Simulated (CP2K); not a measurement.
**C5H8O2 (acetylacetone (keto form)) at 4 levels**

Wanted: a comparison of 4 runs (B3LYP/6-31G*, BLYP-D3(BJ)/DZVP-MOLOPT-SR-GTH, PBE/DZVP-MOLOPT-SR-GTH, PBE/TZV2P-MOLOPT-PBE-GTH) of C5H8O2 (acetylacetone (keto form)). 

The results are computed with CP2K 2026.2.

7 further runs of the same task are left out: 4 that didn't finish, 3 set aside as unsound or not needed.

**1. The system as given**

C5H8O2 has 15 atoms, charge 0, and is taken as a singlet. As SMILES, `CC(=O)CC(C)=O`. The coordinates come from a PBE0-D4/def2-TZVP relaxation. This is one conformer, not always the lowest.

Bond lengths: C1–C2 1.498 Å, C2–O3 1.205 Å, C2–C4 1.523 Å, C4–C5 1.523 Å, C5–C6 1.498 Å, C5–O7 1.205 Å, C1–H8 1.088 Å, C1–H9 1.094 Å, C1–H10 1.094 Å, C4–H11 1.090 Å, C4–H12 1.090 Å, C6–H13 1.088 Å, C6–H14 1.094 Å, C6–H15 1.094 Å. Some angles: C1–C2–O3 123.4°, C1–C2–C4 115.8°, O3–C2–C4 120.7°, C2–C4–C5 107.1°, C4–C5–C6 115.8°, C4–C5–O7 120.7°, C6–C5–O7 123.4°, C2–C1–H8 110.5°, C2–C1–H9 109.3°, C2–C1–H10 109.8°.

**2. A single-point energy at B3LYP/6-31G(d) (spherical functions) (run 1)**

Input file molecule.xyz:

```xyz
15

C     -1.246790     1.404960    -1.197430
C     -0.047030     0.511730    -1.113160
O      1.038310     0.818220    -1.536800
C     -0.257300    -0.817030    -0.398680
C      0.025440    -0.579860     1.079180
C      1.448310    -0.765260     1.509870
O     -0.851520    -0.224100     1.824690
H     -0.964220     2.386950    -1.571630
H     -1.986100     0.954180    -1.866590
H     -1.719030     1.483740    -0.214080
H     -1.288930    -1.154460    -0.498010
H      0.439550    -1.542820    -0.817740
H      1.584770    -0.416860     2.531720
H      2.114560    -0.233550     0.824620
H      1.709980    -1.825820     1.444030
```

Input file molecule.inp:

```
&GLOBAL
  PROJECT_NAME molecule
  RUN_TYPE ENERGY
  PRINT_LEVEL MEDIUM
&END GLOBAL

&FORCE_EVAL
  METHOD QUICKSTEP
  &DFT
    BASIS_SET_FILE_NAME ./6_31gs.basis
    POTENTIAL_FILE_NAME POTENTIAL
    &QS
      METHOD GAPW
      EPS_DEFAULT 1.0E-10
    &END QS
    &MGRID
      CUTOFF 280
      REL_CUTOFF 50
      NGRIDS 4
    &END MGRID
    &POISSON
      PERIODIC NONE
      POISSON_SOLVER MULTIPOLE
    &END POISSON
    &SCF
      SCF_GUESS ATOMIC
      EPS_SCF 1.0E-07
      MAX_SCF 80
      ADDED_MOS 3
      &DIAGONALIZATION
        ALGORITHM STANDARD
      &END DIAGONALIZATION
      &MIXING
        METHOD DIRECT_P_MIXING
        ALPHA 0.4
      &END MIXING
    &END SCF
    &XC
      &XC_FUNCTIONAL
        &HYB_GGA_XC_B3LYP
        &END HYB_GGA_XC_B3LYP
      &END XC_FUNCTIONAL
      &HF
        FRACTION 0.2
        &SCREENING
          EPS_SCHWARZ 1.0E-10
        &END SCREENING
        &MEMORY
          MAX_MEMORY 1050
        &END MEMORY
      &END HF
    &END XC
    &PRINT
      &MOMENTS
        PERIODIC F
        REFERENCE COM
        MAX_MOMENT 1
      &END MOMENTS
      &MO ON
        ENERGIES T
        OCCUPATION_NUMBERS T
        NDIGITS 6
        &EACH
          QS_SCF 0
        &END EACH
        ADD_LAST NUMERIC
      &END MO
      &LOWDIN ON
      &END LOWDIN
      &HIRSHFELD OFF
      &END HIRSHFELD
    &END PRINT
  &END DFT
  &SUBSYS
    &CELL
      ABC 11.1 11.2 11.4
      PERIODIC NONE
    &END CELL
    &TOPOLOGY
      COORD_FILE_NAME molecule.xyz
      COORD_FILE_FORMAT XYZ
      &CENTER_COORDINATES
      &END CENTER_COORDINATES
    &END TOPOLOGY
    &KIND C
      BASIS_SET 6-31Gs
      POTENTIAL ALL
      LEBEDEV_GRID 194
      RADIAL_GRID 100
    &END KIND
    &KIND O
      BASIS_SET 6-31Gs
      POTENTIAL ALL
      LEBEDEV_GRID 194
      RADIAL_GRID 100
    &END KIND
    &KIND H
      BASIS_SET 6-31Gs
      POTENTIAL ALL
      LEBEDEV_GRID 194
      RADIAL_GRID 100
    &END KIND
  &END SUBSYS
&END FORCE_EVAL
```

Started as:

```sh
$ OMP_NUM_THREADS=1 cp2k.psmp -i molecule.inp -o molecule.out
```

The program printed:

```text
CP2K| version string:                                       CP2K version 2026.2
[...]
 GLOBAL| Method name                                                        CP2K
[...]
 GLOBAL| Run type                                                         ENERGY
[...]
 DFT| Spin restricted Kohn-Sham (RKS) calculation                            RKS
 DFT| Multiplicity                                                             1
[...]
 DFT| Charge                                                                   0
[...]
 FUNCTIONAL| HYB_GGA_XC_B3LYP:
[...]
 QS| Method:                                                                GAPW
[...]
 QS| Density cutoff [a.u.]:                                                140.0
[...]
 QS| Relative density cutoff [a.u.]:                                        25.0
[...]
                             - Atoms:                                         15
[...]
                             - Spherical basis functions:                    114
[...]
 Number of electrons:                                                         54
[...]
     1 P_Mix/Diag. 0.40E+00    7.8     0.59000880      -347.1283543893 -3.47E+02
[...]
    17 DIIS/Diag.  0.90E-07    2.2     0.00000004      -345.7858763444 -2.84E-13
  *** SCF run converged in    17 steps ***
[...]
  Overlap energy of the core charge distribution:               0.00001146735864
  Self energy of the core charge distribution:               -302.66776522194829
  Core Hamiltonian energy:                                    -45.20703565936813
  Hartree energy:                                             105.10769053018615
  Exchange-correlation energy:                                -15.94756134952614
  Hartree-Fock Exchange energy:                                -9.05142509046756
[...]
  Dipole moment [Debye]
    X= -0.4023080E+00 Y= -0.1277417E+01 Z= -0.6182017E+00  Total=      1.4750662
 ENERGY| Total FORCE_EVAL ( QS ) energy [hartree]           -345.785876344432893
[...]
```

It took 44 s on 1 thread of Arm Neoverse V1, shared host; peak memory 0.86 GiB.

**3. The energy at BLYP-D3(BJ)/DZVP-MOLOPT-SR-GTH (core potential) (run 2)**

Input file calc.inp:

```
&GLOBAL
    PROJECT_NAME calc
    RUN_TYPE ENERGY
    PRINT_LEVEL MEDIUM
&END GLOBAL

&FORCE_EVAL
    METHOD QUICKSTEP
    &DFT
        BASIS_SET_FILE_NAME BASIS_MOLOPT
        POTENTIAL_FILE_NAME GTH_POTENTIALS
        CHARGE 0
        MULTIPLICITY 1
        &QS
            METHOD GPW
            EPS_DEFAULT 1.0E-10
        &END QS
        &MGRID
            CUTOFF 400
            REL_CUTOFF 50
            NGRIDS 4
        &END MGRID
        # no periodic images
        &POISSON
            PERIODIC NONE
            POISSON_SOLVER MULTIPOLE
        &END POISSON
        # self-consistent field
        &SCF
            SCF_GUESS ATOMIC
            EPS_SCF 1.0E-06
            MAX_SCF 150
            ADDED_MOS 5
            &DIAGONALIZATION
                ALGORITHM STANDARD
            &END DIAGONALIZATION
            &MIXING
                METHOD PULAY_MIXING
                ALPHA 0.4
                NBUFFER 8
            &END MIXING
        &END SCF
        &XC
            &XC_FUNCTIONAL BLYP
            &END XC_FUNCTIONAL
            &VDW_POTENTIAL
                POTENTIAL_TYPE PAIR_POTENTIAL
                &PAIR_POTENTIAL
                    TYPE DFTD3(BJ)
                    PARAMETER_FILE_NAME dftd3.dat
                    REFERENCE_FUNCTIONAL BLYP
                    R_CUTOFF 15
                &END PAIR_POTENTIAL
            &END VDW_POTENTIAL
        &END XC
        &PRINT
            &MOMENTS
                PERIODIC F
                REFERENCE COM
                MAX_MOMENT 1
            &END MOMENTS
            &MO ON
                ENERGIES T
                OCCUPATION_NUMBERS T
                NDIGITS 6
                &EACH
                    QS_SCF 0
                &END EACH
                ADD_LAST NUMERIC
            &END MO
            &HIRSHFELD OFF
            &END HIRSHFELD
        &END PRINT
    &END DFT
    &SUBSYS
        &CELL
            ABC [angstrom] 11.1 11.2 11.4
            PERIODIC NONE
        &END CELL
        &COORD
            UNIT bohr
            C     -2.3560916     2.6549896    -2.2628148
            C     -0.0888738     0.9670295    -2.1035675
            O      1.9621215     1.5462117    -2.9041311
            C     -0.4862265    -1.5439629    -0.7533960
            C      0.0480746    -1.0957766     2.0393546
            C      2.7369092    -1.4461318     2.8532408
            O     -1.6091396    -0.4234876     3.4481644
            H     -1.8221117     4.5106818    -2.9699503
            H     -3.7531851     1.8031389    -3.5273439
            H     -3.2484959     2.8038622    -0.4045526
            H     -2.4357247    -2.1816132    -0.9411025
            H      0.8306291    -2.9155073    -1.5453046
            H      2.9947813    -0.7877512     4.7842574
            H      3.9959393    -0.4413455     1.5583060
            H      3.2313939    -3.4502998     2.7288212
        &END COORD
        &TOPOLOGY
            &CENTER_COORDINATES
            &END CENTER_COORDINATES
        &END TOPOLOGY
        &KIND C
            BASIS_SET DZVP-MOLOPT-SR-GTH-q4
            POTENTIAL GTH-BLYP-q4
        &END KIND
        &KIND O
            BASIS_SET DZVP-MOLOPT-SR-GTH-q6
            POTENTIAL GTH-BLYP-q6
        &END KIND
        &KIND H
            BASIS_SET DZVP-MOLOPT-SR-GTH-q1
            POTENTIAL GTH-BLYP-q1
        &END KIND
    &END SUBSYS
&END FORCE_EVAL
```

Started as:

```sh
$ OMP_NUM_THREADS=1 cp2k.psmp -i calc.inp > calc.out 2>&1
```

The program printed:

```text
CP2K| version string:                                       CP2K version 2026.2
[...]
 GLOBAL| Method name                                                        CP2K
[...]
 GLOBAL| Run type                                                         ENERGY
[...]
 DFT| Spin restricted Kohn-Sham (RKS) calculation                            RKS
 DFT| Multiplicity                                                             1
[...]
 DFT| Charge                                                                   0
[...]
 FUNCTIONAL| BECKE88:
 FUNCTIONAL| LYP:
[...]
 QS| Method:                                                                 GPW
[...]
 QS| Density cutoff [a.u.]:                                                200.0
[...]
 QS| Relative density cutoff [a.u.]:                                        25.0
[...]
                             - Atoms:                                         15
[...]
                             - Spherical basis functions:                    131
[...]
 Number of electrons:                                                         40
[...]
     1 NoMix/Diag. 0.40E+00    1.5     0.92934842       -63.7289954396 -6.37E+01
[...]
    28 Pulay/Diag. 0.40E+00    1.9     0.00000092       -65.1228268084 -1.08E-06
  *** SCF run converged in    28 steps ***
[...]
  Overlap energy of the core charge distribution:               0.00000337879642
  Self energy of the core charge distribution:               -161.47807355273906
  Core Hamiltonian energy:                                     48.95515398699780
  Hartree energy:                                              65.89015788767126
  Exchange-correlation energy:                                -18.46464867667048
  Dispersion energy:                                           -0.02541983242555
  Total energy:                                               -65.12282680836961
[...]
  Dipole moment [Debye]
    X= -0.3962867E+00 Y= -0.1261150E+01 Z= -0.6093695E+00  Total=      1.4556353
 ENERGY| Total FORCE_EVAL ( QS ) energy [hartree]            -65.122826808369609
[...]
```

Run time: 56 s. Hardware: 1 thread of Arm Neoverse V1, shared host; peak memory 1.8 GiB.

Run 3 isn't shown in full; the table further down has it.

**4. A single-point energy at PBE/TZV2P-MOLOPT-PBE-GTH (core potential) (run 4)**

Input file gas.inp:

```
&force_eval
    method QUICKSTEP
    &dft
        basis_set_file_name BASIS_MOLOPT_UZH
        potential_file_name POTENTIAL_UZH
        &qs
            method GPW
            eps_default 1.0E-10
        &end
        # plane-wave cutoff in Ry
        &mgrid
            cutoff 400
            rel_cutoff 50
            ngrids 4
        &end
        # no periodic images
        &poisson
            periodic NONE
            poisson_solver MULTIPOLE
        &end
        &scf
            scf_guess ATOMIC
            eps_scf 1.0E-06
            max_scf 80
            added_mos 5
            &diagonalization
                algorithm STANDARD
            &end
            &mixing
                method BROYDEN_MIXING
                alpha 0.3
                nbuffer 8
            &end
        &end
        # functional
        &xc
            &xc_functional PBE
            &end
        &end
        # extra output
        &print
            &moments
                periodic F
                reference COM
                max_moment 1
            &end
            &mo ON
                energies T
                occupation_numbers T
                ndigits 6
                &each
                    qs_scf 0
                &end
                add_last NUMERIC
            &end
            &hirshfeld OFF
            &end
        &end
    &end
    # structure
    &subsys
        # box in angstrom
        &cell
            abc 11.1 11.2 11.4
            periodic NONE
        &end
        &coord
            C     -1.246790     1.404960    -1.197430
            C     -0.047030     0.511730    -1.113160
            O      1.038310     0.818220    -1.536800
            C     -0.257300    -0.817030    -0.398680
            C      0.025440    -0.579860     1.079180
            C      1.448310    -0.765260     1.509870
            O     -0.851520    -0.224100     1.824690
            H     -0.964220     2.386950    -1.571630
            H     -1.986100     0.954180    -1.866590
            H     -1.719030     1.483740    -0.214080
            H     -1.288930    -1.154460    -0.498010
            H      0.439550    -1.542820    -0.817740
            H      1.584770    -0.416860     2.531720
            H      2.114560    -0.233550     0.824620
            H      1.709980    -1.825820     1.444030
        &end
        &topology
            &center_coordinates
            &end
        &end
        &kind C
            basis_set TZV2P-MOLOPT-PBE-GTH-q4
            potential GTH-PBE-q4
        &end
        &kind O
            basis_set TZV2P-MOLOPT-PBE-GTH-q6
            potential GTH-PBE-q6
        &end
        &kind H
            basis_set TZV2P-MOLOPT-PBE-GTH-q1
            potential GTH-PBE-q1
        &end
    &end
&end

&global
    project gas
    run_type ENERGY
    print_level MEDIUM
&end
```

Started as:

```sh
$ OMP_NUM_THREADS=1 cp2k.psmp gas.inp > gas.out
```

The program printed:

```text
CP2K| version string:                                       CP2K version 2026.2
[...]
 GLOBAL| Method name                                                        CP2K
[...]
 GLOBAL| Run type                                                         ENERGY
[...]
 DFT| Spin restricted Kohn-Sham (RKS) calculation                            RKS
 DFT| Multiplicity                                                             1
[...]
 DFT| Charge                                                                   0
[...]
 FUNCTIONAL| PBE:
 QS| Method:                                                                 GPW
[...]
 QS| Density cutoff [a.u.]:                                                200.0
[...]
 QS| Relative density cutoff [a.u.]:                                        25.0
[...]
                             - Atoms:                                         15
[...]
                             - Spherical basis functions:                    315
[...]
 Number of electrons:                                                         40
[...]
     1 NoMix/Diag. 0.30E+00    1.9     0.85063354       -64.6212287532 -6.46E+01
[...]
    24 Broy./Diag. 0.30E+00    2.6     0.00000070       -65.2448842655 -7.89E-07
  *** SCF run converged in    24 steps ***
[...]
  Overlap energy of the core charge distribution:               0.00000358298418
  Self energy of the core charge distribution:               -160.99234355890479
  Core Hamiltonian energy:                                     48.70186987474643
  Hartree energy:                                              65.64466068965488
  Exchange-correlation energy:                                -18.59907485402780
  Total energy:                                               -65.24488426554710
[...]
  Dipole moment [Debye]
    X= -0.4090808E+00 Y= -0.1298863E+01 Z= -0.6298047E+00  Total=      1.5003486
 ENERGY| Total FORCE_EVAL ( QS ) energy [hartree]            -65.244884265547100
[...]
```

Wall time 64 s (1 thread of Arm Neoverse V1, shared host); peak memory 1.9 GiB.

**5. The series**

```
run                                            level  core potential  scheme  energy (Eh)  dipole moment (D)  HOMO energy (eV)  LUMO energy (eV)  wall time
  1               B3LYP/6-31G* (spherical functions)            none    GAPW  -345.785876               1.48             -6.79             -1.14       44 s
  2  BLYP-D3(BJ)/DZVP-MOLOPT-SR-GTH (core potential)        GTH-BLYP     GPW   -65.122827               1.46             -5.65             -2.01       56 s
  3          PBE/DZVP-MOLOPT-SR-GTH (core potential)         GTH-PBE     GPW   -65.243218               1.44             -5.76             -2.24       70 s
  4        PBE/TZV2P-MOLOPT-PBE-GTH (core potential)         GTH-PBE     GPW   -65.244884               1.50             -5.81             -2.29       64 s
```

**6. What came out**

| quantity | value |
| --- | --- |
| run 4: total energy | -65.24488 Eh |
| run 4: dipole moment | 1.50 D |
| run 4: HOMO energy | -5.81 eV |
| run 4: LUMO energy | -2.29 eV |
| run 4: HOMO–LUMO gap | 3.51 eV |

What this shows: The dipole moment (its size) runs from 1.44 D (PBE/DZVP-MOLOPT-SR-GTH) to 1.50 D (PBE/TZV2P-MOLOPT-PBE-GTH). The HOMO–LUMO gap runs from 3.51 eV (PBE/TZV2P-MOLOPT-PBE-GTH) to 5.65 eV (B3LYP/6-31G*). The two ends differ in method and basis and core potential. Totals of different functionals can't be ranked against each other. Some runs of one species differ in core potentials or relativity; totals across that change don't compare. All runs together took 3.9 min, the longest 70 s.
